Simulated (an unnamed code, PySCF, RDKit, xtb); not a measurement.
# C2H5F3OZr: ranking a sample of isomers, part 2 of 2

Which of a sample of isomers of C2H5F3OZr is the most stable in the gas at 298.15 K, and what are its properties? The sample is small against all isomers, and the most stable one of this formula need not be in it. One structure proposed beforehand is put among the starts (marked given), to see whether the search confirms or beats it.

xtb, the unnamed code and PySCF; isolated molecules. Earlier steps stand in the parts before.

## (8) Thermal terms of the finalists

As xtb prints them, at 298.15 K, with its own treatment of low modes:

| label | SMILES | spin | lowest mode (cm⁻¹) | zero-point (kcal/mol) | G − E (kcal/mol) |
| --- | --- | --- | --- | --- | --- |
| c304c | CC[O][Zr]([F])([F])[F] | singlet | 78 | 45.2 | 22.8 |
| c304dt | CC[O][Zr]([F])([F])[F] | triplet | 25 | 42.7 | 19.4 |

## (9) The final energy

Single points at CCSD(T)/def2-SVP + MP2/def2-TZVPP - MP2/def2-SVP on the refined geometries decide the order.

c304c, CCSD(T)/def2-SVP:

File input.yaml:

```yaml
crystal:
  periodic: [false, false, false]
  atoms:
    - {symbol: C, position_ang: [-0.117046, -1.619137, -2.110575]}
    - {symbol: C, position_ang: [0.464495, -2.130083, -0.810208]}
    - {symbol: F, position_ang: [1.069734, 1.909024, 0.441334]}
    - {symbol: F, position_ang: [3.787327, 0.527201, -0.221082]}
    - {symbol: F, position_ang: [2.369626, -0.044332, 2.507970]}
    - {symbol: O, position_ang: [1.172814, -1.129179, -0.139195]}
    - {symbol: Zr, position_ang: [2.103514, 0.318627, 0.653166]}
    - {symbol: H, position_ang: [-0.809943, -0.783704, -1.927537]}
    - {symbol: H, position_ang: [0.679997, -1.266499, -2.782950]}
    - {symbol: H, position_ang: [-0.670976, -2.418563, -2.625566]}
    - {symbol: H, position_ang: [1.144818, -2.979342, -0.999011]}
    - {symbol: H, position_ang: [-0.337693, -2.501018, -0.147883]}
basis:
  gaussian: {orbitals: def2-SVP}
correlation: {method: ccsd_t, frozen_orbitals: {F: 1, Zr: 0, H: 0, C: 1, O: 1}}
```

On the command line:

```console
$ dft run input.yaml --threads 2 --pin off --max-ram 6090MiB --events-out events.jsonl --progress --plain --runs-dir runs
```

What it wrote, cut to the lines that bear on the results:

```text
Warning: RAYON_NUM_THREADS=2 ignored (pool sized by the plan → 2); use --threads N
Functional definition: HF
  name "HF"
[...]
1390 factors; integrals over basis functions are off by at most 1.1e-3 eV
[...]
mean field -13560.00931246 eV, -498.3211509284 hartree, gradient 1.9e-6 eV, S^2 0.000000; 0 other end points of the search recorded, 0 dependent functions left out
6 core orbitals not correlated: weight in the atoms' cores, before any rotation towards them, 1.000 or more for the frozen orbitals, at most 0.000 for the correlated occupied ones
reference -13560.00931246 eV, -498.3211509284 hartree; 26, 26 occupied and 108, 108 virtual orbitals, 1390 factors
second order -34.77630884 eV of doubles, -0.00000000 eV of singles
cycle   1  -34.35594337 eV  change    4.2e-1 eV  update   1.8e-1
[...]
cycle   9  -35.51541764 eV  change   -2.3e-5 eV  update   3.0e-5
perturbative correction -0.92304863 eV, -0.0339214116 hartree
Total energy: -13596.44777873 eV, -499.6602398651 hartree
```

Run time: 77 s. Hardware: 2 threads of Arm Neoverse V2, shared host; peak memory 1.4 GiB.

## (10) c304c at MP2/def2-TZVPP

Changes to input.yaml since step 9:

```diff
@@ -16,3 +16,4 @@
 basis:
-  gaussian: {orbitals: def2-SVP}
-correlation: {method: ccsd_t, frozen_orbitals: {F: 1, Zr: 0, H: 0, C: 1, O: 1}}
+  gaussian: {orbitals: def2-TZVPP}
+magnetization: {spin_polarized: false, initial_magnetization: 0}
+correlation: {method: mp2, frozen_orbitals: {F: 1, Zr: 0, H: 0, C: 1, O: 1}}
```

On the command line:

```console
$ dft run input.yaml --threads 2 --pin off --max-ram 6090MiB --events-out events.jsonl --progress --plain --runs-dir runs
```

What it wrote:

```text
Warning: RAYON_NUM_THREADS=2 ignored (pool sized by the plan → 2); use --threads N
[... 2 set-up lines as earlier in the session ...]
  exchange = exact_x
  correlation = 0
1963 factors; integrals over basis functions are off by at most 9.1e-4 eV
mean field evaluation 1: about -13567.1056 eV, gradient 6.9e1 eV
mean field evaluation 2: about -13567.3338 eV, gradient 6.9e1 eV
mean field evaluation 4: about -13575.4013 eV, gradient 3.9e0 eV
mean field evaluation 8: about -13575.4919 eV, gradient 4.4e-1 eV
mean field -13575.49242858 eV, -498.8901449509 hartree, gradient 3.8e-6 eV, S^2 0.000000; 0 other end points of the search recorded, 0 dependent functions left out
6 core orbitals not correlated: weight in the atoms' cores, before any rotation towards them, 1.000 or more for the frozen orbitals, at most 0.000 for the correlated occupied ones
reference -13575.49242858 eV, -498.8901449509 hartree; 26, 26 occupied and 280, 280 virtual orbitals, 1963 factors
second order -45.85220635 eV of doubles, -0.00000000 eV of singles
Total energy: -13621.34463492 eV, -500.5751824544 hartree
```

Run time: 11 s. Hardware: 2 threads of Arm Neoverse V2, shared host; peak memory 0.94 GiB.

## (11) c304dt at CCSD(T)/def2-SVP

File input.yaml:

```yaml
crystal:
  periodic: [false, false, false]
  atoms:
    - symbol: C
      position_ang: [1.749854, 0.632742, -0.654091]
    - symbol: C
      position_ang: [1.714219, -0.424689, 0.422064]
    - symbol: F
      position_ang: [-0.741776, 0.837892, 3.397446]
    - symbol: F
      position_ang: [-1.453672, -0.573377, 0.163634]
    - symbol: F
      position_ang: [-2.589876, 2.146757, 1.210861]
    - symbol: O
      position_ang: [0.748462, -0.312847, 1.366559]
    - symbol: Zr
      position_ang: [-1.319837, 0.762209, 1.566766]
    - symbol: H
      position_ang: [1.901684, 1.632307, -0.220238]
    - symbol: H
      position_ang: [0.806043, 0.634105, -1.219354]
    - symbol: H
      position_ang: [2.572550, 0.433754, -1.356683]
    - symbol: H
      position_ang: [2.677934, -0.519577, 0.977832]
    - symbol: H
      position_ang: [1.605670, -1.455876, 0.006985]
basis:
  gaussian:
    orbitals: def2-SVP
magnetization:
  spin_polarized: true
  initial_magnetization: 2
correlation:
  method: ccsd_t
  frozen_orbitals: {F: 1, Zr: 0, H: 0, C: 1, O: 1}
scf:
  omitted_lower_state_checks: [cluster_reference]
```

On the command line:

```console
$ dft run input.yaml --threads 2 --pin off --max-ram 6090MiB --events-out events.jsonl --progress --plain --runs-dir runs
```

What it wrote, cut to the lines that bear on the results:

```text
Warning: RAYON_NUM_THREADS=2 ignored (pool sized by the plan → 2); use --threads N
[... 2 set-up lines as earlier in the session ...]
[...]
1393 factors; integrals over basis functions are off by at most 1.1e-3 eV
[...]
mean field -13556.59359895 eV, -498.1956257721 hartree, gradient 2.5e-6 eV, S^2 2.012500; 8 other end points of the search recorded, 0 dependent functions left out
6 core orbitals not correlated: weight in the atoms' cores, before any rotation towards them, 1.000 or more for the frozen orbitals, at most 0.000 for the correlated occupied ones
reference -13556.59359895 eV, -498.1956257721 hartree; 27, 25 occupied and 107, 109 virtual orbitals, 1393 factors
second order -33.11196643 eV of doubles, -0.00000000 eV of singles
cycle   1  -33.27320421 eV  change   -1.6e-1 eV  update   1.7e-1
[...]
cycle  16  -34.40990153 eV  change    5.0e-5 eV  update   5.7e-5
perturbative correction -0.83215850 eV, -0.0305812609 hartree
Total energy: -13591.83565898 eV, -499.4907475905 hartree
Checks for a lower state left out: cluster_reference
```

Run time: 7.3 min. Hardware: 2 threads of Arm Neoverse V2, shared host; peak memory 3.8 GiB.

## (12) Putting it together

Energies in kcal/mol from c304c; G adds the thermal terms to the CCSD(T)/def2-SVP + MP2/def2-TZVPP - MP2/def2-SVP energy.

| label | SMILES | spin | PBE0-D4/def2-SVP | HF/def2-SVP | MP2/def2-SVP | CCSD(T)/def2-SVP + MP2/def2-TZVPP - MP2/def2-SVP | G | share at equilibrium | T1 |
| --- | --- | --- | --- | --- | --- | --- | --- | --- | --- |
| c304c | CC[O][Zr]([F])([F])[F] | singlet | 0.0 | 0.0 | 0.0 | 0.0 | 0.0 | 100.0 % | 0.017 |
| c304dt | CC[O][Zr]([F])([F])[F] | triplet | 101.5 | 78.8 | 117.1 | 109.0 | 105.5 | < 0.1 % | 0.021 |

Lowest found: c304c, `CC[O][Zr]([F])([F])[F]`, a singlet. Bond lengths: C1–C2 1.513 Å, C2–O6 1.398 Å, F3–Zr7 1.909 Å, F4–Zr7 1.909 Å, F5–Zr7 1.909 Å, O6–Zr7 1.895 Å, C1–H8 1.101 Å, C1–H9 1.101 Å, C1–H10 1.101 Å, C2–H11 1.104 Å, C2–H12 1.104 Å. Some angles: C1–C2–O6 111.4°, C2–O6–Zr7 175.4°, F3–Zr7–F4 109.6°, F3–Zr7–F5 110.0°, F3–Zr7–O6 108.9°, F4–Zr7–F5 110.1°, F4–Zr7–O6 109.0°, F5–Zr7–O6 109.2°, C1–C2–H11 110.5°, C1–C2–H12 110.5°.

```xyz
12

C    -0.1170   -1.6191   -2.1106
C     0.4645   -2.1301   -0.8102
F     1.0697    1.9090    0.4413
F     3.7873    0.5272   -0.2211
F     2.3696   -0.0443    2.5080
O     1.1728   -1.1292   -0.1392
Zr    2.1035    0.3186    0.6532
H    -0.8099   -0.7837   -1.9275
H     0.6800   -1.2665   -2.7830
H    -0.6710   -2.4186   -2.6256
H     1.1448   -2.9793   -0.9990
H    -0.3377   -2.5010   -0.1479
```

## (13) Density, orbitals and dipole (PBE0/def2-SVPD)

File input.yaml:

```yaml
crystal:
  periodic: [false, false, false]
  atoms:
    - {symbol: C, position_ang: [-0.117046, -1.619137, -2.110575]}
    - {symbol: C, position_ang: [0.464495, -2.130083, -0.810208]}
    - {symbol: F, position_ang: [1.069734, 1.909024, 0.441334]}
    - {symbol: F, position_ang: [3.787327, 0.527201, -0.221082]}
    - {symbol: F, position_ang: [2.369626, -0.044332, 2.507970]}
    - {symbol: O, position_ang: [1.172814, -1.129179, -0.139195]}
    - {symbol: Zr, position_ang: [2.103514, 0.318627, 0.653166]}
    - {symbol: H, position_ang: [-0.809943, -0.783704, -1.927537]}
    - {symbol: H, position_ang: [0.679997, -1.266499, -2.782950]}
    - {symbol: H, position_ang: [-0.670976, -2.418563, -2.625566]}
    - {symbol: H, position_ang: [1.144818, -2.979342, -0.999011]}
    - {symbol: H, position_ang: [-0.337693, -2.501018, -0.147883]}
basis:
  gaussian:
    orbitals: def2-SVPD
hamiltonian:
  xc: pbe0
output:
  forces: true
  orbitals: {seedname: orbitals}
```

On the command line:

```console
$ dft run input.yaml --threads 2 --pin off --max-ram 6090MiB --events-out events.jsonl --progress --plain --runs-dir runs
```

What it wrote, cut to the lines that bear on the results:

```text
Warning: RAYON_NUM_THREADS=2 ignored (pool sized by the plan → 2); use --threads N
[... 2 set-up lines as earlier in the session ...]
[...]
1754 factors; their error is unknown
[...]
mean field -13620.92529317 eV, -500.5597719293 hartree, gradient 5.4e-5 eV, S^2 0.000000; 0 other end points of the search recorded, 0 dependent functions left out
[...]
reference -13620.92533795 eV, -500.5597735749 hartree; 32, 32 occupied and 174, 174 virtual orbitals, 1754 factors
Total energy: -13620.92533795 eV, -500.5597735749 hartree
Atom 0 at    -0.117046    -1.619137    -2.110575 Å, force    -0.031406     0.065309    -0.087953 eV/Å
Atom 1 at     0.464495    -2.130083    -0.810208 Å, force    -0.061130    -0.141773    -0.026487 eV/Å
Atom 2 at     1.069734     1.909024     0.441334 Å, force    -0.145482     0.240954    -0.023425 eV/Å
Atom 3 at     3.787327     0.527201    -0.221082 Å, force     0.254275     0.036615    -0.122048 eV/Å
Atom 4 at     2.369626    -0.044332     2.507970 Å, force     0.043049    -0.050637     0.282101 eV/Å
Atom 5 at     1.172814    -1.129179    -0.139195 Å, force    -0.007110    -0.030406     0.006800 eV/Å
Atom 6 at     2.103514     0.318627     0.653166 Å, force    -0.105552    -0.157995    -0.094893 eV/Å
Atom 7 at    -0.809943    -0.783704    -1.927537 Å, force     0.029795    -0.050215    -0.002542 eV/Å
Atom 8 at     0.679997    -1.266499    -2.782950 Å, force    -0.036001    -0.030112     0.033713 eV/Å
Atom 9 at    -0.670976    -2.418563    -2.625566 Å, force     0.030484     0.022100     0.041622 eV/Å
Atom 10 at     1.144818    -2.979342    -0.999011 Å, force    -0.019885     0.058920     0.016074 eV/Å
Atom 11 at    -0.337693    -2.501018    -0.147883 Å, force     0.048962     0.037242    -0.022963 eV/Å
Dipole moment:    -0.338326    -0.467431    -0.319275 e Å
```

Run time: 9 s. Hardware: 2 threads of Arm Neoverse V2, shared host; peak memory 0.66 GiB.

## (14) Electronic excitations (TD-PBE0/def2-SVPD)

An in-house driver calls PySCF's response routines at TD-PBE0/def2-SVPD; it has no typed input.

What it wrote:

```text
coarse grid: 52008 points
cycle   1  E = -500.2690512210  dE = -6.012e+00  |g| = 1.070e+00  |ddm| = 5.706e+00
cycle   2  E = -500.2933383988  dE = -2.429e-02  |g| = 1.161e+00  |ddm| = 2.706e+00
cycle   3  E = -500.5483703837  dE = -2.550e-01  |g| = 2.303e-01  |ddm| = 1.106e+00
cycle   4  E = -500.5573732734  dE = -9.003e-03  |g| = 1.114e-01  |ddm| = 3.761e-01
cycle   5  E = -500.5596121637  dE = -2.239e-03  |g| = 3.676e-02  |ddm| = 1.197e-01
cycle   6  E = -500.5599222618  dE = -3.101e-04  |g| = 8.434e-03  |ddm| = 3.958e-02
cycle   7  E = -500.5599347308  dE = -1.247e-05  |g| = 3.062e-03  |ddm| = 8.122e-03
cycle   8  E = -500.5599364922  dE = -1.761e-06  |g| = 3.971e-04  |ddm| = 2.731e-03
final grid: 109704 points
cycle   9  E = -500.5598313227  dE = -2.998e-07  |g| = 6.329e-04  |ddm| = 5.770e-03
cycle  10  E = -500.5598311881  dE =  1.346e-07  |g| = 1.078e-03  |ddm| = 1.380e-03
cycle  11  E = -500.5598313968  dE = -2.087e-07  |g| = 9.395e-05  |ddm| = 8.665e-04
cycle  12  E = -500.5598313985  dE = -1.705e-09  |g| = 2.035e-05  |ddm| = 1.119e-04
cycle  13  E = -500.5598313986  dE = -7.742e-11  |g| = 8.509e-06  |ddm| = 2.544e-05
converged SCF energy = -500.5598313986

Static polarisability (au): isotropic 66.193, principal 57.663 60.311 80.605

Singlet excitations
state   eV       nm        f      main configurations
  1   6.7935    182.5   0.00061   H->L 0.80, H-1->L+1 0.10
  2   6.9151    179.3   0.00400   H->L+1 0.53, H-1->L 0.37
  3   6.9476    178.5   0.00227   H-1->L+1 0.80, H->L 0.11
  4   7.2777    170.4   0.00376   H->L+2 0.90
  5   7.4157    167.2   0.08118   H-1->L 0.39, H->L+1 0.28, H->L+4 0.11
  6   7.4333    166.8   0.02413   H-1->L+2 0.84, H-1->L+3 0.08
  7   7.7953    159.0   0.00048   H->L+3 0.67, H->L+5 0.20
  8   7.9069    156.8   0.00123   H->L+5 0.60, H->L+3 0.16, H-1->L+4 0.11

Triplet excitations (Tamm-Dancoff, eV): 6.4110 6.5919 6.6230
```

The roots found:

| excited state | energy (eV) | strength |
| --- | --- | --- |
| 1 | 6.793 | 0.0006 |
| 2 | 6.915 | 0.0040 |
| 3 | 6.948 | 0.0023 |
| 4 | 7.278 | 0.0038 |
| 5 | 7.416 | 0.0812 |
| 6 | 7.433 | 0.0241 |
| 7 | 7.795 | 0.0005 |
| 8 | 7.907 | 0.0012 |

## (15) The cation at the same geometry (PBE0/def2-SVPD)

Changes to input.yaml since step 13:

```diff
@@ -16,8 +16,5 @@
 basis:
-  gaussian:
-    orbitals: def2-SVPD
-hamiltonian:
-  xc: pbe0
-output:
-  forces: true
-  orbitals: {seedname: orbitals}
+  gaussian: {orbitals: def2-SVPD}
+magnetization: {spin_polarized: true, initial_magnetization: 1}
+total_charge: 1
+hamiltonian: {xc: pbe0}
```

On the command line:

```console
$ dft run input.yaml --threads 2 --pin off --max-ram 6090MiB --events-out events.jsonl --progress --plain --runs-dir runs
```

What it wrote, cut to the lines that bear on the results:

```text
Warning: RAYON_NUM_THREADS=2 ignored (pool sized by the plan → 2); use --threads N
[... 7 set-up lines as earlier in the session ...]
1754 factors; their error is unknown
mean field evaluation 1: about -13589.5421 eV, gradient 7.6e1 eV
mean field evaluation 2: about -13500.5278 eV, gradient 1.8e2 eV
mean field evaluation 4: about -13608.3284 eV, gradient 2.0e1 eV
mean field evaluation 8: about -13609.8123 eV, gradient 6.2e-1 eV
mean field evaluation 16: about -13609.8865 eV, gradient 2.8e-3 eV
mean field evaluation 32: about -13609.8865 eV, gradient 4.2e-4 eV
mean field -13609.88647299 eV, -500.1541027698 hartree, gradient 8.0e-6 eV, S^2 0.755624; 2 other end points of the search recorded, 0 dependent functions left out
reference -13609.88652182 eV, -500.1541045646 hartree; 32, 31 occupied and 174, 175 virtual orbitals, 1754 factors
Total energy: -13609.88652182 eV, -500.1541045646 hartree
```

Run time: 39 s. Hardware: 2 threads of Arm Neoverse V2, shared host; peak memory 1.2 GiB.

Difference from the parent: 11.04 eV.

## (16) The anion at the same geometry (PBE0/def2-SVPD)

Changes to input.yaml since step 15:

```diff
@@ -17,4 +17,5 @@
   gaussian: {orbitals: def2-SVPD}
+total_charge: -1
 magnetization: {spin_polarized: true, initial_magnetization: 1}
-total_charge: 1
 hamiltonian: {xc: pbe0}
+scf: {lower_state_search: "off"}
```

On the command line:

```console
$ dft run input.yaml --threads 2 --pin off --max-ram 6090MiB --events-out events.jsonl --progress --plain --runs-dir runs
```

What it wrote, cut to the lines that bear on the results:

```text
Warning: RAYON_NUM_THREADS=2 ignored (pool sized by the plan → 2); use --threads N
[... 2 set-up lines as earlier in the session ...]
[...]
1754 factors; their error is unknown
[...]
mean field -13620.29587232 eV, -500.5366411395 hartree, gradient 8.6e-6 eV, S^2 0.750247; 0 other end points of the search recorded, 0 dependent functions left out
reference -13620.29592095 eV, -500.5366429267 hartree; 33, 32 occupied and 173, 174 virtual orbitals, 1754 factors
Total energy: -13620.29592095 eV, -500.5366429267 hartree
Checks for a lower state left out: stability, starts, cluster_reference, orbital_swaps, neighbouring_geometries, increment
```

Wall time 11 s (2 threads of Arm Neoverse V2, shared host); peak memory 0.74 GiB.

Parent less the species with the added electron: -0.63 eV. The extra electron isn't bound at this geometry, so the number measures the basis, not the molecule.

## (17) The triplet at the same geometry (PBE0/def2-SVPD)

Changes to input.yaml since step 16:

```diff
@@ -17,5 +17,3 @@
   gaussian: {orbitals: def2-SVPD}
-total_charge: -1
-magnetization: {spin_polarized: true, initial_magnetization: 1}
+magnetization: {spin_polarized: true, initial_magnetization: 2}
 hamiltonian: {xc: pbe0}
-scf: {lower_state_search: "off"}
```

On the command line:

```console
$ dft run input.yaml --threads 2 --pin off --max-ram 6090MiB --events-out events.jsonl --progress --plain --runs-dir runs
```

What it wrote, cut to the lines that bear on the results:

```text
Warning: RAYON_NUM_THREADS=2 ignored (pool sized by the plan → 2); use --threads N
[... 7 set-up lines as earlier in the session ...]
1754 factors; their error is unknown
mean field evaluation 1: about -13602.9881 eV, gradient 5.4e1 eV
mean field evaluation 2: about -13566.0507 eV, gradient 1.1e2 eV
mean field evaluation 4: about -13613.2478 eV, gradient 6.9e0 eV
mean field evaluation 8: about -13613.7511 eV, gradient 9.5e-1 eV
mean field evaluation 16: about -13613.7845 eV, gradient 9.5e-2 eV
mean field evaluation 32: about -13613.9845 eV, gradient 8.1e-4 eV
mean field evaluation 64: about -13613.9761 eV, gradient 1.1e0 eV
mean field -13613.98450131 eV, -500.3047025332 hartree, gradient 9.3e-6 eV, S^2 2.005783; 7 other end points of the search recorded, 0 dependent functions left out
reference -13613.98456406 eV, -500.3047048390 hartree; 33, 31 occupied and 173, 175 virtual orbitals, 1754 factors
Total energy: -13613.98456406 eV, -500.3047048390 hartree
```

Run time: 77 s. Hardware: 2 threads of Arm Neoverse V2, shared host; peak memory 1.2 GiB.

It lies 6.94 eV above the singlet.

## (18) Summary of results

What follows sums up all 2 parts.

| quantity | value |
| --- | --- |
| lowest structure found | CC[O][Zr]([F])([F])[F], singlet |
| next finalist | CC[O][Zr]([F])([F])[F], triplet, 105.5 kcal/mol higher in G |
| share at equilibrium, among the finalists | 100.0 % |
| funnel | 10 starts, 3 minima at GFN2-xTB, 5 screening runs, 3 relaxed, 2 ranked |
| dipole moment (PBE0/def2-SVPD) | 3.17 D |
| HOMO energy (PBE0/def2-SVPD) | -9.00 eV |
| LUMO energy (PBE0/def2-SVPD) | -0.63 eV |
| HOMO–LUMO gap (PBE0/def2-SVPD) | 8.37 eV |
| lowest excitation (TD-PBE0/def2-SVPD) | 6.79 eV (f = 0.001) |
| strongest of the states computed, same level | 7.42 eV (f = 0.081) |
| lowest triplet excitation, same level, Tamm-Dancoff | 6.41 eV |
| vertical ionisation energy | 11.04 eV |
| vertical electron affinity | -0.63 eV (unbound: the value depends on the basis) |
| vertical triplet less singlet | +6.94 eV |

In words: `CC[O][Zr]([F])([F])[F]` comes out lowest. Among the finalists first place is clear (105.5 kcal/mol); structures outside the list aren't covered. Spin-orbit coupling, which matters for elements this heavy, is left out. The structure proposed beforehand is the winner. The search is not exhaustive (a finite list of starts, one conformer a finalist), so a lower isomer can't be ruled out. Only 1 drawn pattern was tried, so whole families of isomers are missing, and the result ranks this sample alone.
